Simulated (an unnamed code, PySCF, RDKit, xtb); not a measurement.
**Solving MgSiNH4OF, step by step**

Given the formula MgSiNH4OF and nothing else, which arrangement of the atoms is the most stable in the gas at 298.15 K, and what are its properties?

Plan: many cheap relaxations first (GFN2-xTB), then density-functional screening, relaxation at PBE0-D3(BJ)/def2-SVP, vibrations and a final energy. The numbers are computed, not measured.

4 further runs of the same task are left out: 4 set aside as unsound or not needed.

### 1 Possible bonding patterns

All bonding patterns within simple valence rules are listed by program: one Lewis structure each, at most two rings and one unusual centre or charged pair. O–O, O–halogen and N–halogen bonds and N–N–N chains are not drawn. That gives 62 candidates.

c024 [O-][NH2+][Si@H](F)[MgH]; c025 F[Si@H]1O[N@@H+]1[MgH2-]; c029 N[O][Mg][SiH2]F; c046 O/[SiH]=[NH+]\[MgH-][F]; c069 [OH][MgH-]/[NH+]=[SiH]\F; c112 O/[Si](F)=[NH+]/[MgH2-]; c118 O[SiH2][NH][Mg][F]; c126 O[Si@@H]1[NH2+][Mg-]1[F]; c145 F[Si@@H]1O[NH2+][MgH-]1; c149 O/[N+]([MgH2-])=[SiH]/F; c168 F[Si@@H]1O[N@@H+]1[MgH2-]; c199 O[N@H+]1[MgH-][Si@@H]1F; c221 F[Si@@H]1[NH2+][MgH-][O]1; c223 [OH][Mg-]1[NH2+][Si@@H]1F; c235 [NH2][Mg][O][SiH2]F; c283 [O-][N@H+]([SiH3])[Mg][F]; c292 F[SiH2][N@@H+]1[O][MgH-]1; c313 O[N]([MgH])[SiH2]F; c326 O[N@@H+]1[SiH2][Mg-]1[F]; c363 [F][MgH-][N@@H+]1O[SiH2]1; c366 O=[NH+][Mg-]([F])[SiH3]; c393 [O-][NH2+][SiH2][Mg][F]; c405 [OH][Mg-]([F])[NH+]=[SiH2]; c406 O/[Si](F)=[NH+]\[MgH2-]; c427 O=[N+]([MgH2-])[SiH2]F; c435 F[SiH2][Mg-]1[NH2+][O]1; c441 [F][Mg-]1[NH2+]O[SiH2]1; c446 [OH][MgH-]/[NH+]=[SiH]/F; c467 [F][Mg-]1[NH2+][SiH2][O]1; c478 O[NH][Mg][SiH2]F; c486 O/[N+]([MgH2-])=[SiH]\F; c492 N[SiH2][O][Mg][F]; c527 O[N]([SiH3])[Mg][F]; c528 [F][Mg][O]N[SiH3]; c545 [NH3+][MgH-][Si](=O)F; c551 [NH2][Mg][Si@H](O)F; c557 O[Si@H](F)[NH][MgH]; c585 O=[Si](F)[NH2+][MgH2-]; c593 [OH][Mg][NH][SiH2]F; c599 O[N+](=[SiH2])[MgH-][F]; and 22 more.

Candidates are built by distance geometry, with a force field where one applies, in up to four conformers (letters a to d). 10 starts with atoms placed at random are added, to find patterns that the rules miss.

### 2 First filter: tight binding

All 100 starts are relaxed the same way. One of them, c800 (atoms placed at random), in full:

The input, start.xyz:

```xyz
9
c800
F     -0.502730     1.450950    -0.125280
Mg     0.207080    -0.576870    -0.216990
N     -1.928250     0.721050     1.303710
O     -0.057450     1.254400    -1.685880
Si    -1.473810     0.468990    -1.889560
H      1.576730    -0.352180     0.893620
H      1.737550     0.100770    -1.207970
H      1.037810     0.988870     0.369540
H     -1.099700     1.729090    -1.095830
```

On the command line:

```sh
$ xtb start.xyz --gfn 2 --opt
```

The log of the run, shortened:

```text
* xtb version 6.7.1
[...]
          :  # basis functions                  36          :
[...]
          :  # electrons                        28          :
[...]
          :  Hamiltonian                  GFN2-xTB          :
[...]
          :  net charge                          0          :
          :  unpaired electrons                  0          :
[...]
   *** convergence criteria satisfied after 60 iterations ***
[...]
   *** GEOMETRY OPTIMIZATION CONVERGED AFTER 64 ITERATIONS ***
[...]
   *** convergence criteria satisfied after 3 iterations ***
[...]
         ::                     SUMMARY                     ::
         :::::::::::::::::::::::::::::::::::::::::::::::::::::
         :: total energy             -16.118158985660 Eh    ::
         :: gradient norm              0.000984044585 Eh/a0 ::
         :: HOMO-LUMO gap              3.537015878004 eV    ::
         ::.................................................::
         :: SCC energy               -16.243690949157 Eh    ::
         :: -> isotropic ES            0.118289779469 Eh    ::
         :: -> anisotropic ES          0.016979391391 Eh    ::
         :: -> anisotropic XC         -0.017221078214 Eh    ::
         :: -> dispersion             -0.004576707795 Eh    ::
         :: repulsion energy           0.125531963497 Eh    ::
         :: add. restraining           0.000000000000 Eh    ::
         :: total charge              -0.000000000000 e     ::
         :::::::::::::::::::::::::::::::::::::::::::::::::::::
[...]
        14        2.0000           -0.3777073             -10.2779 (HOMO)
        15                         -0.2477244              -6.7409 (LUMO)
[...]
          | TOTAL ENERGY              -16.118158985660 Eh   |
          | GRADIENT NORM               0.000984044585 Eh/α |
          | HOMO-LUMO GAP               3.537015878004 eV   |
           -------------------------------------------------
[...]
```

### 3 Distinct minima at GFN2-xTB

98 of the 100 relaxations converged; 16 ended on a minimum already found. 82 distinct structures remain, the lowest 22 here:

```
label             start                 SMILES after     spin  energy (kcal/mol)           note
c794a             drawn      [NH2][SiH][O][MgH][F] ‡  singlet                0.0  bonds changed
c794b             drawn      [NH2][SiH][O][MgH][F] ‡  singlet                1.4  bonds changed
c221a             drawn    [F][SiH]1[NH2][MgH][O]1 ‡  singlet                4.4               
 c022  random and drawn     [NH3][MgH]([F])[O][Si] ‡  singlet               16.3               
c492a             drawn    [F][Mg]1[NH2][SiH2][O]1 ‡  singlet               16.5  bonds changed
c467a             drawn    [F][Mg]1[NH2][SiH2][O]1 ‡  singlet               16.5               
c914a             drawn      [NH2][Si][OH][MgH][F] ‡  singlet               17.7  bonds changed
 c652            random      [NH2][Si][OH][MgH][F] ‡  singlet               17.8               
 c950            random  [F][MgH]1[H][O][Si][NH2]1 ‡  singlet               18.7               
c840a             drawn    [F][MgH]1[NH2][Si][OH]1 ‡  singlet               19.0  bonds changed
c557a             drawn  [F][MgH]1[H][O][SiH][NH]1 ‡  singlet               20.0  bonds changed
c557b             drawn    [F][SiH]1[NH][MgH][OH]1 ‡  singlet               22.0  bonds changed
c405a             drawn    [F][Mg]1[NH][SiH2][OH]1 ‡  singlet               28.4  bonds changed
c046b             drawn      [OH][SiH][NH][MgH][F] ‡  singlet               28.6               
c126b             drawn            N[Si@H](O)[Mg][F]  singlet               29.0  bonds changed
c685a             drawn            N[Si@H](O)[Mg][F]  singlet               29.0               
c492b             drawn            N[SiH2][O][Mg][F]  singlet               30.3               
c126a             drawn            N[Si@H](O)[Mg][F]  singlet               31.0  bonds changed
c585a             drawn    [NH2][Si]([O])[F][MgH2] ‡  singlet               31.7  loosely bound
c846a             drawn     [NH3][Mg]([F])[SiH][O] ‡  singlet               31.9               
c846b             drawn     [NH3][Mg]([F])[SiH][O] ‡  singlet               31.9               
c856a             drawn      [OH][SiH][NH][MgH][F] ‡  singlet               31.9
```

‡ marks the bonded skeleton alone, with all bonds drawn single: no Lewis structure was assigned that passes a check against the bond lengths.

### 4 Single points on the low minima

A choice of the minima (the low ones first, few conformers of a pattern, up to a cap) and the lowest that fell apart get a single point at r2SCAN-D4/def2-SVP on the tight-binding geometry, and one at HF/STO-3G for comparison. The lowest singlets are also tried as triplets at the same geometry (label ending in t). The first, c794a:

The input, input.yaml:

```yaml
crystal:
  periodic: [false, false, false]
  atoms:
    - symbol: F
      position_ang: [-0.737954, 0.847425, 1.335901]
    - symbol: Mg
      position_ang: [-0.871147, -0.698433, 2.172993]
    - symbol: N
      position_ang: [1.431372, -0.240185, -0.774585]
    - symbol: O
      position_ang: [1.004319, -1.346850, 1.795834]
    - symbol: Si
      position_ang: [1.523412, -0.210047, 0.921927]
    - symbol: H
      position_ang: [2.306672, 0.911385, 1.393767]
    - symbol: H
      position_ang: [1.588483, 0.590775, -1.318957]
    - symbol: H
      position_ang: [0.800843, -0.874093, -1.241930]
    - symbol: H
      position_ang: [-2.064735, -1.369650, 2.862796]
basis:
  gaussian:
    orbitals: def2-SVP
hamiltonian:
  xc: r2scan
  dispersion: d4
scf:
  lower_state_search: off
```

On the command line:

```sh
$ dft run input.yaml --threads 2 --pin off --max-ram 4350MiB --events-out events.jsonl --progress --plain --runs-dir runs
```

The log of the run, shortened:

```text
Warning: RAYON_NUM_THREADS=2 ignored (pool sized by the plan → 2); use --threads N
Functional definition: r2SCAN
  name "r2SCAN"
[...]
1070 factors; their error is unknown
[...]
mean field -19630.91945452 eV, -721.4229836385 hartree, gradient 4.2e-6 eV, S^2 0.000000; 0 other end points of the search recorded, 0 dependent functions left out
reference -19630.91947289 eV, -721.4229843137 hartree; 27, 27 occupied and 71, 71 virtual orbitals, 1070 factors
Total energy: -19630.96555784 eV, -721.4246779042 hartree
Checks for a lower state left out: stability, starts, cluster_reference, orbital_swaps, neighbouring_geometries, increment
```

Wall time 2.2 s (2 threads of Arm Neoverse V1, shared host).

Relative energies in kcal/mol, each column from its lowest structure that stays in one piece:

```csv
label,SMILES,spin,GFN2-xTB,HF/STO-3G,r2SCAN-D4/def2-SVP
c467a,[F][Mg]1[NH2][SiH2][O]1 ‡,singlet,16.5,0.0,0.0
c492a,[F][Mg]1[NH2][SiH2][O]1 ‡,singlet,16.5,1.1,0.6
c221a,[F][SiH]1[NH2][MgH][O]1 ‡,singlet,4.4,21.4,11.4
c557b,[F][SiH]1[NH][MgH][OH]1 ‡,singlet,22.0,19.3,19.8
c794a,[NH2][SiH][O][MgH][F] ‡,singlet,0.0,74.7,36.6
c794b,[NH2][SiH][O][MgH][F] ‡,singlet,1.4,81.1,39.8
c022,[NH3][MgH]([F])[O][Si] ‡,singlet,16.3,82.2,59.2
c840a,[F][MgH]1[NH2][Si][OH]1 ‡,singlet,19.0,64.5,60.9
c950,[F][MgH]1[H][O][Si][NH2]1 ‡,singlet,18.7,70.8,61.9
c652,[NH2][Si][OH][MgH][F] ‡,singlet,17.8,67.9,64.0
c914a,[NH2][Si][OH][MgH][F] ‡,singlet,17.7,69.1,64.7
c557a,[F][MgH]1[H][O][SiH][NH]1 ‡,singlet,20.0,112.3,73.0
c585a,[NH2][Si]([O])[F][MgH2] ‡,singlet,31.7,138.5,84.7
c467at,[F][Mg]1[NH2][SiH2][O]1 ‡,triplet,–,–,131.3
c221at,[F][SiH]1[NH2][MgH][O]1 ‡,triplet,–,–,145.7
```

‡ marks the bonded skeleton alone, with all bonds drawn single: no Lewis structure was assigned that passes a check against the bond lengths.

### 5 Third filter: density-functional geometries

4 candidates are relaxed at PBE0-D3(BJ)/def2-SVP (chosen among the lowest in one piece). The first, c467a:

The input, input.yaml:

```yaml
crystal:
  periodic: [false, false, false]
  atoms:
    - symbol: F
      position_ang: [-2.113308, -2.269568, 2.663889]
    - symbol: Mg
      position_ang: [-1.696831, -2.432523, 1.020510]
    - symbol: "N"
      position_ang: [-2.580073, -1.194053, -0.405232]
    - symbol: O
      position_ang: [-0.152554, -1.918149, 0.095594]
    - symbol: Si
      position_ang: [-0.843779, -1.026931, -0.993468]
    - symbol: H
      position_ang: [-2.930160, -0.333791, 0.003601]
    - symbol: H
      position_ang: [-3.246412, -1.478601, -1.115122]
    - symbol: H
      position_ang: [-0.556226, 0.404930, -0.931310]
    - symbol: H
      position_ang: [-0.889397, -1.598115, -2.340779]
basis:
  gaussian:
    orbitals: def2-SVP
hamiltonian:
  xc: pbe0
  dispersion: d3bj
scf:
  lower_state_search: off
relax:
  f_tol: 0.003
```

On the command line:

```sh
$ dft run input.yaml --threads 2 --pin off --max-ram 4350MiB --events-out events.jsonl --progress --plain --runs-dir runs
```

The log of the run, shortened:

```text
Warning: RAYON_NUM_THREADS=2 ignored (pool sized by the plan → 2); use --threads N
[...]
Functional definition: PBE0
  name "PBE0"
[...]
973 factors; integrals over basis functions are off by at most 5.9e-4 eV
[...]
mean field -19624.07529672 eV, -721.1714654786 hartree, gradient 3.5e-6 eV, S^2 0.000000; 0 other end points of the search recorded, 0 dependent functions left out
[...]
Atom 5 at    -2.967128    -0.153563    -0.155806 Å, force    -0.000052     0.000763    -0.000133 eV/Å
Atom 6 at    -3.241876    -1.559260    -0.935254 Å, force    -0.000442    -0.000284    -0.000465 eV/Å
Atom 7 at    -0.489172     0.428424    -1.224176 Å, force     0.000552    -0.000439     0.000123 eV/Å
Atom 8 at    -0.901466    -1.682523    -2.393763 Å, force     0.000474    -0.000159     0.000169 eV/Å
Dipole moment:    -0.458980     0.492465    -0.726713 e Å
Checks for a lower state left out: stability, starts, cluster_reference, orbital_swaps, neighbouring_geometries, increment
```

Wall time 26 s (2 threads of Arm Neoverse V1, shared host).

Energy change by step (eV): 0.0000, -0.2690, -0.3871, -0.4212, -0.4273, -0.4414, -0.4457, -0.4520, -0.4521, -0.4521, -0.4521.

After the run. Bond lengths: F1–Mg2 1.767 Å, Mg2–N3 2.214 Å, Mg2–O4 1.904 Å, N3–Si5 1.838 Å, O4–Si5 1.617 Å, N3–H6 1.021 Å, N3–H7 1.021 Å, Si5–H8 1.493 Å, Si5–H9 1.493 Å. Some angles: F1–Mg2–N3 127.7°, F1–Mg2–O4 154.0°, N3–Mg2–O4 78.3°, Mg2–N3–Si5 83.4°, Mg2–O4–Si5 100.3°, N3–Si5–O4 98.0°, Mg2–N3–H6 117.7°, Mg2–N3–H7 117.8°, Si5–N3–H6 115.7°, Si5–N3–H7 115.7°.

### 6 After refinement

```
label     spin  r2SCAN-D4/def2-SVP (kcal/mol)  PBE0-D3(BJ)/def2-SVP, relaxed (kcal/mol)  time                   note
c492a  singlet                            0.6                                       0.0  24 s  same minimum as c467a
c467a  singlet                            0.0                                       0.0  26 s                       
c221a  singlet                           11.4                                       9.7  27 s                       
c557b  singlet                           19.8                                      21.0  29 s
```

c492a: Bond lengths: F1–Mg2 1.767 Å, Mg2–N3 2.213 Å, Mg2–O4 1.904 Å, N3–Si5 1.838 Å, O4–Si5 1.617 Å, N3–H6 1.021 Å, N3–H7 1.021 Å, Si5–H8 1.493 Å, Si5–H9 1.493 Å. Some angles: F1–Mg2–N3 127.7°, F1–Mg2–O4 154.0°, N3–Mg2–O4 78.3°, Mg2–N3–Si5 83.4°, Mg2–O4–Si5 100.2°, N3–Si5–O4 98.0°, Mg2–N3–H6 117.8°, Mg2–N3–H7 117.7°, Si5–N3–H6 115.7°, Si5–N3–H7 115.6°.

c467a: Bond lengths: F1–Mg2 1.767 Å, Mg2–N3 2.214 Å, Mg2–O4 1.904 Å, N3–Si5 1.838 Å, O4–Si5 1.617 Å, N3–H6 1.021 Å, N3–H7 1.021 Å, Si5–H8 1.493 Å, Si5–H9 1.493 Å. Some angles: F1–Mg2–N3 127.7°, F1–Mg2–O4 154.0°, N3–Mg2–O4 78.3°, Mg2–N3–Si5 83.4°, Mg2–O4–Si5 100.3°, N3–Si5–O4 98.0°, Mg2–N3–H6 117.7°, Mg2–N3–H7 117.8°, Si5–N3–H6 115.7°, Si5–N3–H7 115.7°.

c221a: Bond lengths: Mg2–N3 2.262 Å, Mg2–O4 1.926 Å, F1–Si5 1.622 Å, N3–Si5 1.815 Å, O4–Si5 1.598 Å, Si5–H6 1.481 Å, N3–H7 1.021 Å, N3–H8 1.021 Å, Mg2–H9 1.699 Å. Some angles: Mg2–N3–Si5 83.0°, N3–Mg2–O4 76.5°, Mg2–O4–Si5 100.8°, F1–Si5–N3 103.5°, F1–Si5–O4 115.6°, N3–Si5–O4 99.5°, Mg2–N3–H7 116.4°, Mg2–N3–H8 120.5°, Si5–N3–H7 115.6°, Si5–N3–H8 114.2°.

c557b: Bond lengths: Mg2–N3 1.991 Å, Mg2–O4 2.097 Å, F1–Si5 1.626 Å, N3–Si5 1.662 Å, O4–Si5 1.731 Å, O4–H6 0.961 Å, Si5–H7 1.484 Å, N3–H8 1.012 Å, Mg2–H9 1.703 Å. Some angles: Mg2–N3–Si5 98.5°, N3–Mg2–O4 74.8°, Mg2–O4–Si5 92.5°, F1–Si5–N3 119.6°, F1–Si5–O4 104.4°, N3–Si5–O4 94.1°, Mg2–N3–H8 136.9°, Si5–N3–H8 124.4°, N3–Mg2–H9 156.3°, O4–Mg2–H9 128.9°.

### 7 Harmonic analysis of the finalists

The lowest few in one piece go on as finalists. Harmonic vibrations at PBE0-D3(BJ)/def2-SVP test each finalist and give the zero-point energy and the thermal terms. The first, c467a:

The input, input.yaml:

```yaml
crystal:
  periodic: [false, false, false]
  atoms:
    - {symbol: F, position_ang: [-2.332738, -2.825234, 2.733719]}
    - {symbol: Mg, position_ang: [-1.575677, -2.166555, 1.278975]}
    - {symbol: N, position_ang: [-2.551209, -1.060803, -0.371951]}
    - {symbol: O, position_ang: [-0.101139, -1.815566, 0.126701]}
    - {symbol: Si, position_ang: [-0.848335, -1.011722, -1.060763]}
    - {symbol: H, position_ang: [-2.967128, -0.153563, -0.155806]}
    - {symbol: H, position_ang: [-3.241876, -1.559260, -0.935254]}
    - {symbol: H, position_ang: [-0.489172, 0.428424, -1.224176]}
    - {symbol: H, position_ang: [-0.901466, -1.682523, -2.393763]}
basis:
  gaussian: {orbitals: def2-SVP}
hamiltonian: {xc: {name: PBE0}, dispersion: d3bj}
scf: {lower_state_search: "off"}
phonons: {}
```

On the command line:

```sh
$ dft run input.yaml --threads 2 --pin off --max-ram 4350MiB --events-out events.jsonl --progress --plain --runs-dir runs
```

The log of the run, shortened:

```text
Warning: RAYON_NUM_THREADS=2 ignored (pool sized by the plan → 2); use --threads N
[... 2 set-up lines as earlier in the session ...]
[...]
975 factors; integrals over basis functions are off by at most 5.4e-4 eV
[...]
mean field -19624.53321926 eV, -721.1882938216 hartree, gradient 1.8e-6 eV, S^2 0.000000; 0 other end points of the search recorded, 0 dependent functions left out
[...]
Atom 7 at    -0.489172     0.428424    -1.224176 Å, force     0.000544    -0.000444     0.000107 eV/Å
Atom 8 at    -0.901466    -1.682523    -2.393763 Å, force     0.000471    -0.000171     0.000156 eV/Å
Dipole moment:    -0.458980     0.492464    -0.726713 e Å
Vibrations: 89.30 128.71 175.80 295.99 384.24 490.47 552.08 569.01 677.91 720.96 786.43 816.34 897.00 899.23 966.99 1017.24 1558.05 2233.20 2237.62 3536.73 3613.85 cm⁻¹, zero-point energy 1.403943 eV
Checks for a lower state left out: stability, starts, cluster_reference, orbital_swaps, neighbouring_geometries, increment
```

It took 88 s on 2 threads of Arm Neoverse V1, shared host.

### 8 Zero-point energy and free-energy terms

At 298.15 K and 1 atm, ideal gas, rigid rotor and harmonic oscillator:

| label | SMILES | spin | point group | lowest mode (cm⁻¹) | zero-point (kcal/mol) | G − E (kcal/mol) |
| --- | --- | --- | --- | --- | --- | --- |
| c467a | [F][Mg]1[NH2][SiH2][O]1 ‡ | singlet | Cs | 89 | 32.4 | 12.9 |
| c221a | [F][SiH]1[NH2][MgH][O]1 ‡ | singlet | C1 | 81 | 31.1 | 11.5 |
| c557b | [F][SiH]1[NH][MgH][OH]1 ‡ | singlet | C1 | 104 | 30.3 | 10.7 |

Chiral structures get −RT ln 2 for their mirror image.

‡ marks the bonded skeleton alone, with all bonds drawn single: no Lewis structure was assigned that passes a check against the bond lengths.

### 9 The final energy

Each finalist gets a single point at CCSD(T)/def2-SVP + MP2/def2-TZVPP - MP2/def2-SVP.

c467a, CCSD(T)/def2-SVP:

input.yaml, as its differences from that of step 7:

```diff
@@ -14,4 +14,2 @@
   gaussian: {orbitals: def2-SVP}
-hamiltonian: {xc: {name: PBE0}, dispersion: d3bj}
-scf: {lower_state_search: "off"}
-phonons: {}
+correlation: {method: ccsd_t, frozen_orbitals: {H: 0, O: 1, Mg: 1, "N": 1, F: 1, Si: 5}}
```

On the command line:

```sh
$ dft run input.yaml --threads 2 --pin off --max-ram 4350MiB --events-out events.jsonl --progress --plain --runs-dir runs
```

The log of the run, shortened:

```text
Warning: RAYON_NUM_THREADS=2 ignored (pool sized by the plan → 2); use --threads N
Functional definition: HF
  name "HF"
[...]
919 factors; integrals over basis functions are off by at most 1.3e-3 eV
[...]
mean field -19578.13334342 eV, -719.4831298351 hartree, gradient 2.1e-6 eV, S^2 0.000000; 0 other end points of the search recorded, 0 dependent functions left out
9 core orbitals not correlated: weight in the atoms' cores, before any rotation towards them, 1.000 or more for the frozen orbitals, at most 0.000 for the correlated occupied ones
reference -19578.13334342 eV, -719.4831298351 hartree; 18, 18 occupied and 71, 71 virtual orbitals, 919 factors
second order -18.68736936 eV of doubles, -0.00000000 eV of singles
cycle   1  -18.82041683 eV  change   -1.3e-1 eV  update   1.1e-1
[...]
cycle   9  -19.41952364 eV  change    1.2e-5 eV  update   2.6e-5
perturbative correction -0.41927015 eV, -0.0154078938 hartree
Total energy: -19597.97213721 eV, -720.2121920597 hartree
```

It took 10 s on 2 threads of Arm Neoverse V1, shared host.

### 10 c467a at MP2/def2-TZVPP

input.yaml, as its differences from that of step 9:

```diff
@@ -5,3 +5,3 @@
     - {symbol: Mg, position_ang: [-1.575677, -2.166555, 1.278975]}
-    - {symbol: N, position_ang: [-2.551209, -1.060803, -0.371951]}
+    - {symbol: "N", position_ang: [-2.551209, -1.060803, -0.371951]}
     - {symbol: O, position_ang: [-0.101139, -1.815566, 0.126701]}
@@ -13,3 +13,3 @@
 basis:
-  gaussian: {orbitals: def2-SVP}
-correlation: {method: ccsd_t, frozen_orbitals: {H: 0, O: 1, Mg: 1, "N": 1, F: 1, Si: 5}}
+  gaussian: {orbitals: def2-TZVPP}
+correlation: {method: mp2, frozen_orbitals: {H: 0, O: 1, Mg: 1, "N": 1, F: 1, Si: 5}}
```

On the command line:

```sh
$ dft run input.yaml --threads 2 --pin off --max-ram 4350MiB --events-out events.jsonl --progress --plain --runs-dir runs
```

The log of the run, shortened:

```text
Warning: RAYON_NUM_THREADS=2 ignored (pool sized by the plan → 2); use --threads N
[... 2 set-up lines as earlier in the session ...]
[...]
1423 factors; integrals over basis functions are off by at most 7.6e-4 eV
[...]
mean field -19590.84027669 eV, -719.9501010200 hartree, gradient 1.5e-6 eV, S^2 0.000000; 0 other end points of the search recorded, 0 dependent functions left out
9 core orbitals not correlated: weight in the atoms' cores, before any rotation towards them, 1.000 or more for the frozen orbitals, at most 0.000 for the correlated occupied ones
reference -19590.84027669 eV, -719.9501010200 hartree; 18, 18 occupied and 196, 196 virtual orbitals, 1423 factors
second order -28.16333177 eV of doubles, -0.00000000 eV of singles
Total energy: -19619.00360847 eV, -720.9850843729 hartree
```

Wall time 4.8 s (2 threads of Arm Neoverse V1, shared host).

(Part 1 of 2 ends here.)
